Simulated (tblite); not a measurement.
# CH4AlClS (SMILES C[S][AlH][Cl]), step by step

We compute energy and forces (GFN1-xTB), then energy and gradient, then energy and forces, then energy and gradient, then energy and gradient, then energy and gradient, then energy and forces of CH4AlClS. The setting varied is the mixer damping. Input form: an ASE script.

Program for the calculation: tblite 0.8.0.

3 further runs of the same task are left out: 3 set aside as unsound or not needed.

**1. The system as given**

CH4AlClS has 8 atoms, charge 0, and is taken as a singlet. As SMILES, `C[S][AlH][Cl]`. The shape is that of a PBE0-D4/def2-TZVP optimisation. This is one conformer, not always the lowest.

Bond lengths: C1–S2 1.824 Å, S2–Al3 2.158 Å, Al3–Cl4 2.092 Å, C1–H5 1.091 Å, C1–H6 1.089 Å, C1–H7 1.089 Å, Al3–H8 1.574 Å. Angles: C1–S2–Al3 100.1°, S2–Al3–Cl4 118.0°, S2–C1–H5 112.0°, S2–C1–H6 108.6°, S2–C1–H7 108.7°, S2–Al3–H8 120.9°, Cl4–Al3–H8 121.0°, H5–C1–H6 109.0°, H5–C1–H7 109.0°, H6–C1–H7 109.4°.

**2. Energy and gradient at GFN1-xTB (run 1)**

File geom.xyz:

```xyz
8

C     -1.003900     0.824800    -0.567300
S     -0.818100    -0.960900    -0.245100
Al     1.154600    -0.986000     0.629500
Cl     1.941400    -2.829900     1.225800
H     -0.123700     1.389800    -0.258700
H     -1.163400     0.971100    -1.634500
H     -1.870600     1.189500    -0.018200
H      1.975600     0.344400     0.812700
```

File xtb_job.py:

```python
import json
import numpy as np
from ase.io import read
from tblite.ase import TBLite
from ase.units import kJ, mol as mol_
from ase.units import Debye

atoms = read("geom.xyz")
start = atoms.get_positions()

atoms.calc = TBLite(
    method="GFN1-xTB",
    charge=0,
    multiplicity=1,
    max_iterations=100,
    mixer_damping=0.05,
)
print(f"Energy: {atoms.get_potential_energy() / (kJ / mol_):.6f} kJ/mol")
print(f"Dipole: {np.linalg.norm(atoms.get_dipole_moment()) / Debye:.4f} D")
for a, q in zip(atoms, atoms.get_charges()):
    print(f"{a.symbol}{a.index + 1} {q:+.4f}")
print("Forces (eV/angstrom):")
for a, F in zip(atoms, atoms.get_forces()):
    print(f"{a.symbol:<2} {F[0]:11.6f} {F[1]:11.6f} {F[2]:11.6f}")
json.dump(dict(energy=atoms.get_potential_energy(), forces=atoms.get_forces().tolist(), dipole=atoms.get_dipole_moment().tolist(), charges=atoms.get_charges().tolist(),
               symbols=atoms.get_chemical_symbols(), start=start.tolist(), final=atoms.positions.tolist()), open("results.json", "w"))
```

Started as:

```
python xtb_job.py
```

Log:

```text
------------------------------------------------------------
  cycle        total energy    energy error   density error
------------------------------------------------------------
      1     -13.59457043034  -1.3671450E+01   4.3141364E-01
      2     -13.60166997471  -7.0995444E-03   4.0706679E-01
      3     -13.58001447328   2.1655501E-02   1.7875866E-01
      4     -13.61294371976  -3.2929246E-02   1.4034017E-01
      5     -13.62196398338  -9.0202636E-03   3.2672950E-02
      6     -13.62262347093  -6.5948755E-04   2.0894418E-02
      7     -13.62304837290  -4.2490197E-04   2.9818989E-03
      8     -13.62305304341  -4.6705093E-06   2.0816942E-03
      9     -13.62305745424  -4.4108327E-06   4.2211886E-04
     10     -13.62305753935  -8.5111628E-08   3.4100180E-04
     11     -13.62305766008  -1.2072914E-07   1.8085586E-04
     12     -13.62305768701  -2.6929255E-08   1.3366273E-04
     13     -13.62305772163  -3.4616358E-08   4.0887784E-05
     14     -13.62305772431  -2.6791938E-09   8.1725640E-07
------------------------------------------------------------

 total:                                   0.013 sec
Energy: -35767.333134 kJ/mol
Dipole: 3.3752 D
C1 -0.0067
S2 -0.1520
Al3 +0.3353
Cl4 -0.1845
H5 +0.0426
H6 +0.0365
H7 +0.0365
H8 -0.1076
Forces (eV/angstrom):
C    -0.214330    0.037423   -0.101061
S     0.414867   -0.151241    0.203541
Al   -0.064868    0.328264   -0.072618
Cl   -0.075297    0.115600   -0.048984
H     0.032492    0.070140    0.005556
H    -0.012733    0.029729    0.058595
H     0.036162    0.015502   -0.053514
H    -0.116295   -0.445417    0.008486
```

It took 1.3 s on 1 thread of Intel Xeon at 2.50GHz (Skylake/Cascade Lake), shared host; peak memory 0.11 GiB.

**3. Energy and gradient at GFN1-xTB (run 2)**

File start.xyz:

```xyz
8

C     -1.003900     0.824800    -0.567300
S     -0.818100    -0.960900    -0.245100
Al     1.154600    -0.986000     0.629500
Cl     1.941400    -2.829900     1.225800
H     -0.123700     1.389800    -0.258700
H     -1.163400     0.971100    -1.634500
H     -1.870600     1.189500    -0.018200
H      1.975600     0.344400     0.812700
```

File calc.py:

```python
import json
import numpy as np
from ase.io import read
from tblite.ase import TBLite
from ase.units import Hartree
from ase.units import Debye

system = read("start.xyz")
start = system.get_positions()

system.calc = TBLite(method="GFN1-xTB", max_iterations=100, mixer_damping=0.1)
print(f"E: {system.get_potential_energy() / Hartree:.6f} Eh")
print(f"Dipole: {np.linalg.norm(system.get_dipole_moment()) / Debye:.4f} D")
print("Charges:", np.round(system.get_charges(), 4))
print("Forces (eV/angstrom):")
for a, F in zip(system, system.get_forces()):
    print(f"{a.symbol:<2} {F[0]:11.6f} {F[1]:11.6f} {F[2]:11.6f}")
json.dump(dict(energy=system.get_potential_energy(), forces=system.get_forces().tolist(), dipole=system.get_dipole_moment().tolist(), charges=system.get_charges().tolist(),
               symbols=system.get_chemical_symbols(), start=start.tolist(), final=system.positions.tolist()), open("results.json", "w"))
```

Started as:

```
python calc.py
```

Log:

```text
------------------------------------------------------------
  cycle        total energy    energy error   density error
------------------------------------------------------------
      1     -13.59457043034  -1.3671450E+01   4.3141364E-01
      2     -13.60784386632  -1.3273436E-02   3.8289663E-01
      3     -13.59555325375   1.2290613E-02   1.5506359E-01
      4     -13.62223750226  -2.6684249E-02   7.7751354E-02
      5     -13.62234130471  -1.0380245E-04   2.6539870E-02
      6     -13.62305405235  -7.1274764E-04   1.9441607E-03
      7     -13.62305511155  -1.0591955E-06   1.7305344E-03
      8     -13.62305770662  -2.5950704E-06   1.1185613E-04
      9     -13.62305771554  -8.9204857E-09   6.2123950E-05
     10     -13.62305772083  -5.2958846E-09   5.5639771E-05
     11     -13.62305772403  -3.1994407E-09   1.3325423E-05
------------------------------------------------------------

 total:                                   0.014 sec
E: -13.623058 Eh
Dipole: 3.3752 D
Charges: [-0.0067 -0.152   0.3352 -0.1845  0.0426  0.0365  0.0365 -0.1076]
Forces (eV/angstrom):
C    -0.214333    0.037425   -0.101063
S     0.414885   -0.151247    0.203549
Al   -0.064911    0.328225   -0.072631
Cl   -0.075297    0.115610   -0.048985
H     0.032497    0.070145    0.005557
H    -0.012733    0.029728    0.058593
H     0.036161    0.015502   -0.053513
H    -0.116269   -0.445388    0.008493
```

Run time: 1.4 s. Hardware: 1 thread of Intel Xeon at 2.50GHz (Skylake/Cascade Lake), shared host; peak memory 0.11 GiB.

Runs 3 to 6 aren't shown in full; the table further down has their settings and results.

**4. Energy and gradient at GFN1-xTB (run 7)**

File molecule.xyz:

```xyz
8

C     -1.003900     0.824800    -0.567300
S     -0.818100    -0.960900    -0.245100
Al     1.154600    -0.986000     0.629500
Cl     1.941400    -2.829900     1.225800
H     -0.123700     1.389800    -0.258700
H     -1.163400     0.971100    -1.634500
H     -1.870600     1.189500    -0.018200
H      1.975600     0.344400     0.812700
```

File job.py:

```python
# GFN1-xTB energy and gradient with ASE
import json
import numpy as np
from ase.io import read
from tblite.ase import TBLite
from ase.units import Hartree
from ase.units import Debye

system = read("molecule.xyz")
start = system.get_positions()

system.calc = TBLite(method="GFN1-xTB", max_iterations=100, mixer_damping=1.0)
print(f"Energy: {system.get_potential_energy() / Hartree:.6f} Eh")
print(f"Dipole: {np.linalg.norm(system.get_dipole_moment()) / Debye:.4f} D")
print("Charges:", np.round(system.get_charges(), 4))
print("Forces (eV/angstrom):")
for a, F in zip(system, system.get_forces()):
    print(f"{a.symbol:<2} {F[0]:11.6f} {F[1]:11.6f} {F[2]:11.6f}")
json.dump(dict(energy=system.get_potential_energy(), forces=system.get_forces().tolist(), dipole=system.get_dipole_moment().tolist(), charges=system.get_charges().tolist(),
               symbols=system.get_chemical_symbols(), start=start.tolist(), final=system.positions.tolist()), open("results.json", "w"))
```

Started as:

```
python job.py
```

Log:

```text
------------------------------------------------------------
  cycle        total energy    energy error   density error
------------------------------------------------------------
      1     -13.59457043034  -1.3671450E+01   4.3141364E-01
      2     -13.42422903140   1.7034140E-01   3.0188767E-01
      3     -13.43365397606  -9.4249447E-03   3.2078892E-01
      4     -13.61945179299  -1.8579782E-01   5.1028143E-02
      5     -13.62269393606  -3.2421431E-03   1.8885148E-02
      6     -13.62280940638  -1.1547032E-04   1.1869924E-02
      7     -13.62304526979  -2.3586341E-04   2.4736560E-03
      8     -13.62305651088  -1.1241086E-05   7.1562789E-04
      9     -13.62305756410  -1.0532231E-06   3.1614847E-04
     10     -13.62305770158  -1.3748136E-07   1.0746610E-04
     11     -13.62305772421  -2.2631875E-08   7.2632399E-06
------------------------------------------------------------

 total:                                   0.013 sec
Energy: -13.623058 Eh
Dipole: 3.3751 D
Charges: [-0.0067 -0.152   0.3353 -0.1845  0.0426  0.0365  0.0365 -0.1076]
Forces (eV/angstrom):
C    -0.214328    0.037427   -0.101061
S     0.414848   -0.151237    0.203532
Al   -0.064819    0.328272   -0.072597
Cl   -0.075305    0.115608   -0.048989
H     0.032488    0.070136    0.005555
H    -0.012733    0.029729    0.058596
H     0.036163    0.015502   -0.053515
H    -0.116314   -0.445435    0.008479
```

Run time: 1.3 s. Hardware: 1 thread of Intel Xeon at 2.50GHz (Skylake/Cascade Lake), shared host; peak memory 0.11 GiB.

**5. The series**

```tsv
run	mixer damping	energy (Eh)	dipole moment (D)	largest force (eV/Å)	wall time
1	0.05	-13.623058	3.38	0.486	1.3 s
2	0.1	-13.623058	3.38	0.486	1.4 s
3	0.2	-13.623058	3.38	0.486	1.4 s
4	0.4	-13.623058	3.38	0.486	1.4 s
5	0.6	-13.623058	3.38	0.486	1.5 s
6	0.8	-13.623058	3.38	0.486	1.4 s
7	1	-13.623058	3.38	0.486	1.3 s
```

**6. What came out**

```
                                 quantity         value
            run 7, GFN1-xTB: total energy  -13.62306 Eh
           run 7, GFN1-xTB: dipole moment        3.38 D
run 7, GFN1-xTB: largest force on an atom    0.486 eV/Å
```

All runs together took 9.8 s, the longest 1.5 s.
